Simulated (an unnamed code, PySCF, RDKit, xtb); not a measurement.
# CH4F2GaS+: from the formula to a structure, part 2 of 2

Given the formula CH4F2GaS+ (charge +1) and nothing else, which arrangement of the atoms is the most stable in the gas at 298.15 K, and what are its properties?

xtb, the unnamed code and PySCF; isolated molecules. The steps go on from the part before.

## 12. Free energies and the winner

Energies in kcal/mol from c489c; G adds the thermal terms to the CCSD(T)/def2-SVP + MP2/def2-TZVPP - MP2/def2-SVP energy. The columns left of the relaxed level are at the tight-binding geometries.

| label | SMILES | spin | GFN2-xTB | HF/STO-3G | r2SCAN-D4/def2-SVP | PBE0-D3(BJ)/def2-SVP | HF/def2-SVP | MP2/def2-SVP | CCSD(T)/def2-SVP + MP2/def2-TZVPP - MP2/def2-SVP | G | share at equilibrium | T1 |
| --- | --- | --- | --- | --- | --- | --- | --- | --- | --- | --- | --- | --- |
| c489c | C[SH+][Ga]([F])[F] | singlet | 0.0 | 0.0 | 0.0 | 0.0 | 0.0 | 0.0 | 0.0 | 0.0 | 100.0 % | 0.014 |
| c845a | [F][Ga]([F])[CH2][SH2+] | singlet | 21.4 | 35.0 | 17.5 | 15.4 | 20.4 | 17.0 | 16.7 | 16.5 | < 0.1 % | 0.014 |

Lowest found: c489c, `C[SH+][Ga]([F])[F]`, a singlet of point group C1. Bond lengths: F2–Ga4 1.709 Å, F3–Ga4 1.714 Å, C1–S5 1.825 Å, Ga4–S5 2.331 Å, C1–H6 1.096 Å, C1–H7 1.098 Å, C1–H8 1.098 Å, S5–H9 1.360 Å. Some angles: F2–Ga4–F3 137.6°, F2–Ga4–S5 114.6°, F3–Ga4–S5 107.8°, C1–S5–Ga4 103.3°, C1–S5–H9 101.7°, Ga4–S5–H9 97.7°, S5–C1–H6 111.8°, S5–C1–H7 106.2°, S5–C1–H8 105.9°, H6–C1–H7 111.6°.

```xyz
9

C    -0.0858   -1.1710   -0.3073
F    -3.8900   -1.3562   -3.1090
F    -3.4404   -1.4893    0.0474
Ga   -3.0625   -1.5308   -1.6238
S    -0.7711   -1.9094   -1.8291
H    -0.4074   -0.1312   -0.1783
H     1.0061   -1.2488   -0.3928
H    -0.4449   -1.7986    0.5194
H    -0.5075   -0.9428   -2.7482
```

## 13. Density, orbitals and dipole (PBE0/def2-TZVPD)

File input.yaml:

```yaml
crystal:
  periodic: [false, false, false]
  atoms:
    - {symbol: C, position_ang: [-0.085795, -1.170971, -0.307277]}
    - {symbol: F, position_ang: [-3.889980, -1.356234, -3.108996]}
    - {symbol: F, position_ang: [-3.440395, -1.489329, 0.047385]}
    - {symbol: Ga, position_ang: [-3.062480, -1.530836, -1.623835]}
    - {symbol: S, position_ang: [-0.771104, -1.909432, -1.829055]}
    - {symbol: H, position_ang: [-0.407436, -0.131159, -0.178327]}
    - {symbol: H, position_ang: [1.006137, -1.248757, -0.392790]}
    - {symbol: H, position_ang: [-0.444941, -1.798573, 0.519400]}
    - {symbol: H, position_ang: [-0.507539, -0.942774, -2.748165]}
basis:
  gaussian:
    orbitals: def2-TZVPD
total_charge: 1
hamiltonian:
  xc: pbe0
output: {forces: true, orbitals: {seedname: orbitals}}
```

Started as:

```sh
dft run input.yaml --threads 2 --pin off --max-ram 4350MiB --events-out events.jsonl --progress --plain --runs-dir runs
```

Output, cut to the lines that bear on the results:

```text
Warning: RAYON_NUM_THREADS=2 ignored (pool sized by the plan → 2); use --threads N
Functional definition: PBE0
  name "PBE0"
[...]
1511 factors; their error is unknown
[...]
mean field -69730.41564177 eV, -2562.5455098618 hartree, gradient 1.7e-5 eV, S^2 0.000000; 0 other end points of the search recorded, 0 dependent functions left out
[...]
reference -69730.41568659 eV, -2562.5455115090 hartree; 37, 37 occupied and 216, 216 virtual orbitals, 1511 factors
[...]
Atom 4 at    -0.771104    -1.909432    -1.829055 Å, force     0.028309     0.147847    -0.011321 eV/Å
Atom 5 at    -0.407436    -0.131159    -0.178327 Å, force     0.084306    -0.301241    -0.050957 eV/Å
Atom 6 at     1.006137    -1.248757    -0.392790 Å, force    -0.290353     0.019482     0.007302 eV/Å
Atom 7 at    -0.444941    -1.798573     0.519400 Å, force     0.080861     0.157999    -0.222943 eV/Å
Atom 8 at    -0.507539    -0.942774    -2.748165 Å, force    -0.060338    -0.116856     0.163868 eV/Å
Dipole moment:     1.265448     0.116808     0.073774 e Å
```

Run time: 7.2 s. Hardware: 2 threads of Intel Xeon 6975P-C (Granite Rapids), shared host; peak memory 0.86 GiB.

## 14. Frequencies after a tight-binding relaxation (GFN2-xTB)

File start.xyz:

```xyz
9
c489c
C     -0.085795    -1.170971    -0.307277
F     -3.889980    -1.356234    -3.108996
F     -3.440395    -1.489329     0.047385
Ga    -3.062480    -1.530836    -1.623835
S     -0.771104    -1.909432    -1.829055
H     -0.407436    -0.131159    -0.178327
H      1.006137    -1.248757    -0.392790
H     -0.444941    -1.798573     0.519400
H     -0.507539    -0.942774    -2.748165
```

Started as:

```sh
xtb start.xyz --gfn 2 --ohess tight --chrg 1
```

Output, cut to the lines that bear on the results:

```text
[...]
         ::                     SUMMARY                     ::
         :::::::::::::::::::::::::::::::::::::::::::::::::::::
         :: total energy             -17.737330607451 Eh    ::
         :: gradient norm              0.000260876515 Eh/a0 ::
         :: HOMO-LUMO gap              2.934770217743 eV    ::
         ::.................................................::
         :: SCC energy               -17.810758760356 Eh    ::
         :: -> isotropic ES            0.156261362486 Eh    ::
         :: -> anisotropic ES         -0.002264593716 Eh    ::
         :: -> anisotropic XC          0.002843602465 Eh    ::
         :: -> dispersion             -0.004498352013 Eh    ::
         :: repulsion energy           0.073428152905 Eh    ::
         :: add. restraining           0.000000000000 Eh    ::
         :: total charge               1.000000000000 e     ::
         :::::::::::::::::::::::::::::::::::::::::::::::::::::
[...]
          | TOTAL ENERGY              -17.737330607451 Eh   |
          | TOTAL ENTHALPY            -17.679716151493 Eh   |
          | TOTAL FREE ENERGY         -17.723974082280 Eh   |
          | GRADIENT NORM               0.000260926802 Eh/α |
[...]
```

## 15. Electronic excitations (TD-CAM-B3LYP/def2-SVPD)

An in-house driver calls PySCF's response routines at TD-CAM-B3LYP/def2-SVPD; it has no typed input.

Output:

```text
coarse grid: 39400 points
cycle   1  E = -2562.3907768942  dE =  8.464e-02  |g| = 9.639e-01  |ddm| = 3.518e+00
cycle   2  E = -2562.1730410421  dE =  2.177e-01  |g| = 1.593e+00  |ddm| = 2.168e+00
cycle   3  E = -2562.5670943670  dE = -3.941e-01  |g| = 1.065e-01  |ddm| = 1.294e+00
cycle   4  E = -2562.5687095429  dE = -1.615e-03  |g| = 4.703e-02  |ddm| = 1.253e-01
cycle   5  E = -2562.5689940295  dE = -2.845e-04  |g| = 8.724e-03  |ddm| = 3.502e-02
cycle   6  E = -2562.5690115115  dE = -1.748e-05  |g| = 2.265e-03  |ddm| = 1.368e-02
cycle   7  E = -2562.5690128362  dE = -1.325e-06  |g| = 1.098e-03  |ddm| = 4.304e-03
final grid: 80944 points
cycle   8  E = -2562.5689711544  dE =  1.043e-07  |g| = 1.561e-03  |ddm| = 2.521e-03
cycle   9  E = -2562.5689706651  dE =  4.893e-07  |g| = 2.360e-03  |ddm| = 2.464e-03
cycle  10  E = -2562.5689715578  dE = -8.927e-07  |g| = 6.958e-05  |ddm| = 1.447e-03
cycle  11  E = -2562.5689715593  dE = -1.492e-09  |g| = 1.464e-05  |ddm| = 1.303e-04
cycle  12  E = -2562.5689715594  dE = -1.405e-10  |g| = 6.823e-06  |ddm| = 4.450e-05
converged SCF energy = -2562.5689715594

Static polarisability (au): isotropic 51.708, principal 40.162 51.594 63.368

Singlet excitations
state   eV       nm        f      main configurations
  1   6.7137    184.7   0.17638   H->L 0.93
  2   7.4193    167.1   0.00505   H-2->L 0.33, H->L+1 0.27, H-1->L 0.20
  3   7.4424    166.6   0.00509   H-3->L 0.33, H-2->L 0.29, H->L+1 0.27
  4   7.4587    166.2   0.00833   H-3->L 0.57, H->L+1 0.32
  5   7.5568    164.1   0.00106   H->L+2 0.79, H-2->L 0.10
  6   7.6420    162.2   0.07059   H-1->L 0.53, H-2->L 0.18, H-4->L 0.10
  7   8.0656    153.7   0.03285   H-5->L 0.53, H-4->L 0.40
  8   8.4500    146.7   0.01161   H-4->L 0.22, H-1->L+1 0.20, H-5->L 0.20

Triplet excitations (Tamm-Dancoff, eV): 5.6662 6.8343 6.8926
```

The roots found:

| excited state | energy (eV) | strength |
| --- | --- | --- |
| 1 | 6.714 | 0.1764 |
| 2 | 7.419 | 0.0050 |
| 3 | 7.442 | 0.0051 |
| 4 | 7.459 | 0.0083 |
| 5 | 7.557 | 0.0011 |
| 6 | 7.642 | 0.0706 |
| 7 | 8.066 | 0.0328 |
| 8 | 8.450 | 0.0116 |

## 16. NMR shieldings (GIAO PBE0/pcSseg-1)

An in-house driver calls PySCF's response routines at GIAO PBE0/pcSseg-1; it has no typed input.

Output:

```text
coarse grid: 39400 points
cycle   1  E = -2561.9600558314  dE =  7.818e-02  |g| = 1.319e+00  |ddm| = 2.947e+00
cycle   2  E = -2561.3264925331  dE =  6.336e-01  |g| = 2.419e+00  |ddm| = 2.285e+00
cycle   3  E = -2562.1649841325  dE = -8.385e-01  |g| = 3.140e-01  |ddm| = 1.646e+00
cycle   4  E = -2562.1776469362  dE = -1.266e-02  |g| = 8.835e-02  |ddm| = 1.858e-01
cycle   5  E = -2562.1783933426  dE = -7.464e-04  |g| = 1.133e-02  |ddm| = 4.314e-02
cycle   6  E = -2562.1784171359  dE = -2.379e-05  |g| = 4.311e-03  |ddm| = 1.289e-02
cycle   7  E = -2562.1784204828  dE = -3.347e-06  |g| = 1.862e-03  |ddm| = 3.889e-03
final grid: 80944 points
cycle   8  E = -2562.1784160907  dE =  1.048e-06  |g| = 3.290e-03  |ddm| = 2.679e-03
cycle   9  E = -2562.1784122978  dE =  3.793e-06  |g| = 5.978e-03  |ddm| = 4.546e-03
cycle  10  E = -2562.1784177531  dE = -5.455e-06  |g| = 1.460e-04  |ddm| = 2.920e-03
cycle  11  E = -2562.1784177565  dE = -3.390e-09  |g| = 2.490e-05  |ddm| = 9.756e-05
cycle  12  E = -2562.1784177566  dE = -8.367e-11  |g| = 6.682e-06  |ddm| = 1.701e-05
converged SCF energy = -2562.1784177566

GIAO shielding tensors (ppm)
atom      isotropic    diamagn.    paramagn.     s11        s22        s33       span
  0 C      167.332     255.439     -88.107    153.349    159.070    189.576     36.227
  1 F      304.758     471.220    -166.461    184.205    306.498    423.572    239.367
  2 F      309.540     473.763    -164.223    184.896    328.014    415.711    230.814
  3 Ga    1607.933    2638.055   -1030.122   1344.597   1575.227   1903.974    559.377
  4 S      594.625    1055.006    -460.381    487.184    614.544    682.148    194.964
  5 H       28.051      33.192      -5.141     22.344     26.286     35.523     13.179
  6 H       27.923      29.906      -1.982     22.038     24.915     36.816     14.778
  7 H       28.036      30.056      -2.021     22.658     26.064     35.385     12.727
  8 H       26.487      27.040      -0.553     19.970     22.901     36.589     16.620
```

Isotropic shieldings, averaged over atoms that the bond graph makes equivalent (absolute, not shifts):

| atoms | shielding (ppm) |
| --- | --- |
| C1 | 167.3 |
| F2, F3 | 307.1 |
| Ga4 | 1607.9 |
| S5 | 594.6 |
| H6, H7, H8 | 28.00 |
| H9 | 26.49 |

## 17. One electron fewer at the same geometry (PBE0/def2-TZVPD)

File input.yaml:

```yaml
crystal:
  periodic: [false, false, false]
  atoms:
    - symbol: C
      position_ang: [-0.085795, -1.170971, -0.307277]
    - symbol: F
      position_ang: [-3.889980, -1.356234, -3.108996]
    - symbol: F
      position_ang: [-3.440395, -1.489329, 0.047385]
    - symbol: Ga
      position_ang: [-3.062480, -1.530836, -1.623835]
    - symbol: S
      position_ang: [-0.771104, -1.909432, -1.829055]
    - symbol: H
      position_ang: [-0.407436, -0.131159, -0.178327]
    - symbol: H
      position_ang: [1.006137, -1.248757, -0.392790]
    - symbol: H
      position_ang: [-0.444941, -1.798573, 0.519400]
    - symbol: H
      position_ang: [-0.507539, -0.942774, -2.748165]
basis:
  gaussian:
    orbitals: def2-TZVPD
magnetization:
  spin_polarized: true
  initial_magnetization: 1
total_charge: 2
hamiltonian:
  xc: {name: PBE0}
```

Started as:

```sh
dft run input.yaml --threads 2 --pin off --max-ram 4350MiB --events-out events.jsonl --progress --plain --runs-dir runs
```

Output, cut to the lines that bear on the results:

```text
Warning: RAYON_NUM_THREADS=2 ignored (pool sized by the plan → 2); use --threads N
Functional definition: PBE0
  name "PBE0"
[...]
1511 factors; their error is unknown
[...]
mean field -69713.26636608 eV, -2561.9152856042 hartree, gradient 5.5e-5 eV, S^2 0.760224; 4 other end points of the search recorded, 0 dependent functions left out
reference -69713.26640682 eV, -2561.9152871014 hartree; 37, 36 occupied and 216, 217 virtual orbitals, 1511 factors
Total energy: -69713.26640682 eV, -2561.9152871014 hartree
```

It took 17 s on 2 threads of Intel Xeon 6975P-C (Granite Rapids), shared host; peak memory 1.1 GiB.

Difference from the parent: 17.15 eV.

## 18. One electron more at the same geometry (PBE0/def2-TZVPD)

File input.yaml:

```yaml
basis:
  gaussian: {orbitals: def2-TZVPD}
crystal:
  periodic: [false, false, false]
  atoms:
    - {symbol: C, position_ang: [-0.085795, -1.170971, -0.307277]}
    - {symbol: F, position_ang: [-3.889980, -1.356234, -3.108996]}
    - {symbol: F, position_ang: [-3.440395, -1.489329, 0.047385]}
    - {symbol: Ga, position_ang: [-3.062480, -1.530836, -1.623835]}
    - {symbol: S, position_ang: [-0.771104, -1.909432, -1.829055]}
    - {symbol: H, position_ang: [-0.407436, -0.131159, -0.178327]}
    - {symbol: H, position_ang: [1.006137, -1.248757, -0.392790]}
    - {symbol: H, position_ang: [-0.444941, -1.798573, 0.519400]}
    - {symbol: H, position_ang: [-0.507539, -0.942774, -2.748165]}
magnetization: {spin_polarized: true, initial_magnetization: 1}
hamiltonian: {xc: {name: PBE0}}
scf: {lower_state_search: "off"}
```

Started as:

```sh
dft run input.yaml --threads 2 --pin off --max-ram 4350MiB --events-out events.jsonl --progress --plain --runs-dir runs
```

Output, cut to the lines that bear on the results:

```text
Warning: RAYON_NUM_THREADS=2 ignored (pool sized by the plan → 2); use --threads N
Functional definition: PBE0
  name "PBE0"
[...]
1511 factors; their error is unknown
[...]
mean field -69735.94660590 eV, -2562.7487690445 hartree, gradient 5.4e-6 eV, S^2 0.752215; 0 other end points of the search recorded, 0 dependent functions left out
reference -69735.94666589 eV, -2562.7487712493 hartree; 38, 37 occupied and 215, 216 virtual orbitals, 1511 factors
Total energy: -69735.94666589 eV, -2562.7487712493 hartree
Checks for a lower state left out: stability, starts, cluster_reference, orbital_swaps, neighbouring_geometries, increment
```

Wall time 8.7 s (2 threads of Intel Xeon 6975P-C (Granite Rapids), shared host); peak memory 0.94 GiB.

Parent less the species with the added electron: 5.53 eV.

## 19. The triplet at the same geometry (PBE0/def2-TZVPD)

Edit input.yaml of step 18 so:

```diff
@@ -1,3 +1 @@
-basis:
-  gaussian: {orbitals: def2-TZVPD}
 crystal:
@@ -14,4 +12,10 @@
     - {symbol: H, position_ang: [-0.507539, -0.942774, -2.748165]}
-magnetization: {spin_polarized: true, initial_magnetization: 1}
-hamiltonian: {xc: {name: PBE0}}
-scf: {lower_state_search: "off"}
+basis:
+  gaussian:
+    orbitals: def2-TZVPD
+total_charge: 1
+magnetization:
+  spin_polarized: true
+  initial_magnetization: 2
+hamiltonian:
+  xc: {name: PBE0}
```

Started as:

```sh
dft run input.yaml --threads 2 --pin off --max-ram 4350MiB --events-out events.jsonl --progress --plain --runs-dir runs
```

Output, cut to the lines that bear on the results:

```text
Warning: RAYON_NUM_THREADS=2 ignored (pool sized by the plan → 2); use --threads N
Functional definition: PBE0
  name "PBE0"
[...]
1511 factors; their error is unknown
[...]
mean field -69724.74316428 eV, -2562.3370501589 hartree, gradient 4.5e-5 eV, S^2 2.007645; 6 other end points of the search recorded, 0 dependent functions left out
reference -69724.74322395 eV, -2562.3370523518 hartree; 38, 36 occupied and 215, 217 virtual orbitals, 1511 factors
Total energy: -69724.74322395 eV, -2562.3370523518 hartree
```

It took 25 s on 2 threads of Intel Xeon 6975P-C (Granite Rapids), shared host; peak memory 1.1 GiB.

It lies 5.67 eV above the singlet.

## 20. Results

This closing draws on all 2 parts.

| quantity | value |
| --- | --- |
| lowest structure found | C[SH+][Ga]([F])[F], singlet, C1 |
| next finalist | [F][Ga]([F])[CH2][SH2+], singlet, 16.5 kcal/mol higher in G |
| share at equilibrium, among the finalists | 100.0 % |
| funnel | 90 starts, 59 minima at GFN2-xTB, 11 screening runs, 3 relaxed, 2 ranked |
| harmonic wavenumbers, lowest and highest (PBE0-D3(BJ)/def2-SVP) | 35 and 3239 cm⁻¹ |
| rotational constants, same geometry | 0.1394, 0.05871, 0.04303 cm⁻¹ |
| HOMO energy (PBE0/def2-TZVPD) | -14.99 eV |
| LUMO energy (PBE0/def2-TZVPD) | -7.42 eV |
| HOMO–LUMO gap (PBE0/def2-TZVPD) | 7.57 eV |
| lowest excitation (TD-CAM-B3LYP/def2-SVPD) | 6.71 eV (f = 0.176) |
| lowest triplet excitation, same level, Tamm-Dancoff | 5.67 eV |
| vertical ionisation energy | 17.15 eV |
| vertical recombination energy (electron added) | 5.53 eV |
| vertical triplet less singlet | +5.67 eV |

**Reading.** `C[SH+][Ga]([F])[F]` comes out lowest. The margin of 16.5 kcal/mol over the next finalist is beyond the usual error of the last level; it says nothing of structures that weren't ranked. GFN2-xTB, r2SCAN-D4/def2-SVP, PBE0-D3(BJ)/def2-SVP, HF/def2-SVP and MP2/def2-SVP already put its bonding pattern lowest among the structures in one piece; HF/STO-3G favours the singlet FC[SH+][GaH][F] (c575b, not a finalist). Lowest found is not proven lowest: the search is finite, and each finalist counts with one conformer. Patterns outside the rules of the enumeration were met only by chance.
